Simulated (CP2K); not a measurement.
# PM6 run of CH5NOSi (SMILES [H]/N=C/O[SiH3])

Aim: the energy change on altering one bond length of CH5NOSi at PM6, from 2 runs. 

The results are computed with CP2K 2026.2.

3 further runs of the same task are left out: 1 that didn't finish, 2 set aside as unsound or not needed.

## (1) The structure to begin with

CH5NOSi has 9 atoms, charge 0, and is taken as a singlet. As SMILES, `[H]/N=C/O[SiH3]`. The shape is that of a GFN2-xTB optimisation. This is one conformer, not always the lowest.

Bond lengths: N1–C2 1.256 Å, C2–O3 1.312 Å, O3–Si4 1.660 Å, N1–H5 1.014 Å, C2–H6 1.100 Å, Si4–H7 1.458 Å, Si4–H8 1.458 Å, Si4–H9 1.458 Å. Some angles: N1–C2–O3 121.8°, C2–O3–Si4 123.9°, N1–C2–H6 126.5°, O3–C2–H6 111.8°, C2–N1–H5 115.5°, O3–Si4–H7 97.4°, O3–Si4–H8 109.6°, O3–Si4–H9 109.6°, H7–Si4–H8 113.7°, H7–Si4–H9 113.7°.

## (2) Energy and forces at PM6

File molecule.xyz:

```xyz
9

N     -0.414880     1.451510    -0.532540
C      0.703250     0.998270    -0.184540
O      0.848440    -0.237700     0.231020
Si    -0.397470    -1.328750     0.344960
H     -0.417570     2.418480    -0.837670
H      1.658570     1.544440    -0.182130
H      0.383240    -2.455320     0.842650
H     -0.973280    -1.551700    -0.975640
H     -1.390290    -0.839250     1.293900
```

File cp2k_ase.py:

```python
import numpy as np
from ase.io import read
from ase.calculators.cp2k import CP2K

atoms = read("molecule.xyz")
atoms.set_cell([11.0, 12.9, 10.3])
atoms.center()
template = """
&FORCE_EVAL
  METHOD Quickstep
  &DFT
    &QS
      METHOD PM6
      EPS_DEFAULT 1.0E-10
      &SE
        &COULOMB
          CUTOFF [angstrom] 50
          RC_RANGE [angstrom] 0
        &END COULOMB
        &EXCHANGE
          CUTOFF [angstrom] 50
          RC_RANGE [angstrom] 0
        &END EXCHANGE
      &END SE
    &END QS
    ! cluster boundary conditions
    &POISSON
      PERIODIC NONE
      POISSON_SOLVER ANALYTIC
    &END POISSON
    ! self-consistent field
    &SCF
      SCF_GUESS ATOMIC
      EPS_SCF 1.0E-06
      MAX_SCF 150
      ADDED_MOS 8
      &DIAGONALIZATION
        ALGORITHM STANDARD
      &END DIAGONALIZATION
      &MIXING
        METHOD DIRECT_P_MIXING
        ALPHA 0.4
      &END MIXING
    &END SCF
    ! extra output
    &PRINT
      &MOMENTS
        PERIODIC F
        REFERENCE COM
        MAX_MOMENT 1
      &END MOMENTS
      &MO ON
        ENERGIES T
        OCCUPATION_NUMBERS T
        NDIGITS 6
        &EACH
          QS_SCF 0
        &END EACH
        ADD_LAST NUMERIC
      &END MO
      &HIRSHFELD OFF
      &END HIRSHFELD
    &END PRINT
  &END DFT
  &SUBSYS
  &END SUBSYS
&END FORCE_EVAL
"""
calculator = CP2K(command="cp2k.psmp -s", label="mol", inp=template, basis_set=None, basis_set_file=None, potential_file=None, pseudo_potential=None, xc=None, cutoff=None, max_scf=None, charge=None, uks=False,
            force_eval_method=None, print_level="LOW", poisson_solver=None, stress_tensor=False)
atoms.calc = calculator
e = atoms.get_potential_energy()
f = atoms.get_forces()
print(f"energy = {e:.6f} eV")
print("forces (eV/angstrom):")
for s, v in zip(atoms.get_chemical_symbols(), f):
    print(f"{s:2s} {v[0]:10.5f} {v[1]:10.5f} {v[2]:10.5f}")
```

Run with:

```sh
$ OMP_NUM_THREADS=1 python cp2k_ase.py
```

The log of the run:

```text
energy = -734.058910 eV
forces (eV/angstrom):
N    -2.85631    1.20438   -0.90152
C     3.37988    1.49869    0.14309
O     1.02768   -0.47358    0.33998
Si   -1.32011   -1.78445    0.32264
H    -0.55253    0.23984   -0.17661
H     0.53095   -0.20701    0.16491
H    -0.07675   -0.26418    0.06788
H    -0.04423   -0.14637   -0.10469
H    -0.08860   -0.06731    0.14432
```

mol.out:

```text
CP2K| version string:                                       CP2K version 2026.2
 CP2K| Input file name                                                   mol.inp

 GLOBAL| Basis set file name                                           BASIS_SET
 GLOBAL| Potential file name                                           POTENTIAL
 GLOBAL| Coordinate file name                                      __STD_INPUT__
 GLOBAL| Method name                                                        CP2K
 GLOBAL| Project name                                                        mol
 GLOBAL| Run type                                                   ENERGY_FORCE
 GLOBAL| FFT library                                                       FFTW3
 GLOBAL| Diagonalization library                                       ScaLAPACK
 GLOBAL| Global print level                                                  LOW
 GLOBAL| Total number of message passing processes                             1
 GLOBAL| Number of threads for this process                                    1
 GLOBAL| CPU model name                                 Intel(R) Xeon(R) 6975P-C

 GENERATE|  Preliminary Number of Bonds generated:                             0
 GENERATE|  Achieved consistency in connectivity generation.

 *** WARNING in qs_kind_types.F:2264 :: Information provided in the input ***
[... 5 lines left out ...]
 *** WARNING in qs_kind_types.F:2264 :: Information provided in the input ***
[... 5 lines left out ...]
 *** WARNING in qs_kind_types.F:2264 :: Information provided in the input ***
[... 74 lines left out ...]
  *** SCF run converged in    16 steps ***
[... 9 lines left out ...]
  Heat of formation [kcal/mol]:                               -28.25460849748833
[... 14 lines left out ...]
 SE_DIPOLE| Moment [a.u.]          -0.48023462      -0.60738745       0.10388000
[... 1 line left out ...]
 SE_DIPOLE| Derivative [a.u.]       0.00000000       0.00000000       0.00000000
[... 27 lines left out ...]
 -------------------------------------------------------------------------------
```

It took 1.4 s on 1 thread of Intel Xeon 6975P-C (Granite Rapids), shared host; peak memory 0.19 GiB.

## (3) The distorted shape

File molecule.xyz:

```xyz
9

N     -0.067401     1.280189    -0.864661
C      1.050729     0.826949    -0.516661
O      1.195919    -0.409021    -0.101101
Si    -0.049991    -1.500071     0.012839
H     -0.070091     2.247159    -1.169791
H      2.006049     1.373119    -0.514251
H      0.730719    -2.626641     0.510529
H     -0.625801    -1.723021    -1.307761
H     -1.390290    -0.839250     1.293900
```

File job.py:

```python
import numpy as np
from ase.io import read
from ase.calculators.cp2k import CP2K

atoms = read("molecule.xyz")
atoms.set_cell([11.4, 12.9, 10.6])
atoms.center()
template = """
&FORCE_EVAL
  METHOD QS
  &DFT
    CHARGE 0
    MULTIPLICITY 1
    &QS
      METHOD PM6
      EPS_DEFAULT 1.0E-10
      &SE
        &COULOMB
          CUTOFF [angstrom] 50
          RC_RANGE [angstrom] 0
        &END COULOMB
        &EXCHANGE
          CUTOFF [angstrom] 50
          RC_RANGE [angstrom] 0
        &END EXCHANGE
      &END SE
    &END QS
    &POISSON
      PERIODIC NONE
      POISSON_SOLVER ANALYTIC
    &END POISSON
    &SCF
      SCF_GUESS ATOMIC
      EPS_SCF 1.0E-06
      MAX_SCF 150
      ADDED_MOS 8
      &DIAGONALIZATION
        ALGORITHM STANDARD
      &END DIAGONALIZATION
      &MIXING
        METHOD DIRECT_P_MIXING
        ALPHA 0.4
      &END MIXING
    &END SCF
    &PRINT
      &MOMENTS
        PERIODIC F
        REFERENCE COM
        MAX_MOMENT 1
      &END MOMENTS
      &MO ON
        ENERGIES T
        OCCUPATION_NUMBERS T
        NDIGITS 6
        &EACH
          QS_SCF 0
        &END EACH
        ADD_LAST NUMERIC
      &END MO
      &HIRSHFELD OFF
      &END HIRSHFELD
    &END PRINT
  &END DFT
  &SUBSYS
  &END SUBSYS
&END FORCE_EVAL
"""
cp2k = CP2K(command="cp2k.psmp -s", label="gas", inp=template, basis_set=None, basis_set_file=None, potential_file=None, pseudo_potential=None, xc=None, cutoff=None, max_scf=None, charge=None, uks=False,
            force_eval_method=None, print_level="LOW", poisson_solver=None, stress_tensor=False)
atoms.calc = cp2k
e = atoms.get_potential_energy()
f = atoms.get_forces()
print(f"energy = {e:.6f} eV")
print("forces (eV/angstrom):")
for s, v in zip(atoms.get_chemical_symbols(), f):
    print(f"{s:2s} {v[0]:10.5f} {v[1]:10.5f} {v[2]:10.5f}")
```

Run with:

```sh
$ OMP_NUM_THREADS=1 python job.py
```

The log of the run:

```text
energy = -732.630858 eV
forces (eV/angstrom):
N    -2.86308    1.17494   -0.89053
C     3.39246    1.45949    0.16332
O     1.15887   -0.24620    0.34709
Si   -4.49945   -0.56080    3.18480
H    -0.55546    0.23885   -0.17633
H     0.53203   -0.20926    0.16568
H    -0.07211   -0.24897    0.10925
H    -0.08802   -0.10399   -0.09303
H     2.99477   -1.50406   -2.81024
```

gas.out:

```text
CP2K| version string:                                       CP2K version 2026.2
 CP2K| Input file name                                                   gas.inp

 GLOBAL| Basis set file name                                           BASIS_SET
 GLOBAL| Potential file name                                           POTENTIAL
 GLOBAL| Coordinate file name                                      __STD_INPUT__
 GLOBAL| Method name                                                        CP2K
 GLOBAL| Project name                                                        gas
 GLOBAL| Run type                                                   ENERGY_FORCE
 GLOBAL| FFT library                                                       FFTW3
 GLOBAL| Diagonalization library                                       ScaLAPACK
 GLOBAL| Global print level                                                  LOW
 GLOBAL| Total number of message passing processes                             1
 GLOBAL| Number of threads for this process                                    1
 GLOBAL| CPU model name                                 Intel(R) Xeon(R) 6975P-C

 GENERATE|  Preliminary Number of Bonds generated:                             0
 GENERATE|  Achieved consistency in connectivity generation.

 *** WARNING in qs_kind_types.F:2264 :: Information provided in the input ***
[... 5 lines left out ...]
 *** WARNING in qs_kind_types.F:2264 :: Information provided in the input ***
[... 5 lines left out ...]
 *** WARNING in qs_kind_types.F:2264 :: Information provided in the input ***
[... 75 lines left out ...]
  *** SCF run converged in    17 steps ***
[... 9 lines left out ...]
  Heat of formation [kcal/mol]:                                 4.67704333958184
[... 14 lines left out ...]
 SE_DIPOLE| Moment [a.u.]          -0.44046030      -0.58690216       0.08791864
[... 1 line left out ...]
 SE_DIPOLE| Derivative [a.u.]       0.00000000       0.00000000       0.00000000
[... 27 lines left out ...]
 -------------------------------------------------------------------------------
```

It took 1.2 s on 1 thread of Intel Xeon 6975P-C (Granite Rapids), shared host; peak memory 0.19 GiB.

## (4) Summary of results

At PM6:

| quantity | value |
| --- | --- |
| first shape: total energy | -26.97617 Eh |
| first shape: dipole moment | 1.99 D |
| first shape: HOMO energy | -10.65 eV |
| first shape: LUMO energy | -0.03 eV |
| first shape: HOMO–LUMO gap | 10.62 eV |
| first shape: heat of formation | -28.3 kcal/mol |
| distorted shape: total energy | -26.92369 Eh |
| distorted shape: dipole moment | 1.88 D |
| distorted shape: HOMO energy | -9.74 eV |
| distorted shape: LUMO energy | -0.14 eV |
| distorted shape: HOMO–LUMO gap | 9.60 eV |
| distorted shape: heat of formation | 4.7 kcal/mol |
| energy change with the Si4–H9 bond stretched from 1.458 to 1.968 Å | 1.428 eV |

With the Si4–H9 bond stretched from 1.458 to 1.968 Å the energy rises by 1.43 eV (138 kJ/mol). The first shape isn't relaxed at this level, so the change isn't measured from a minimum.
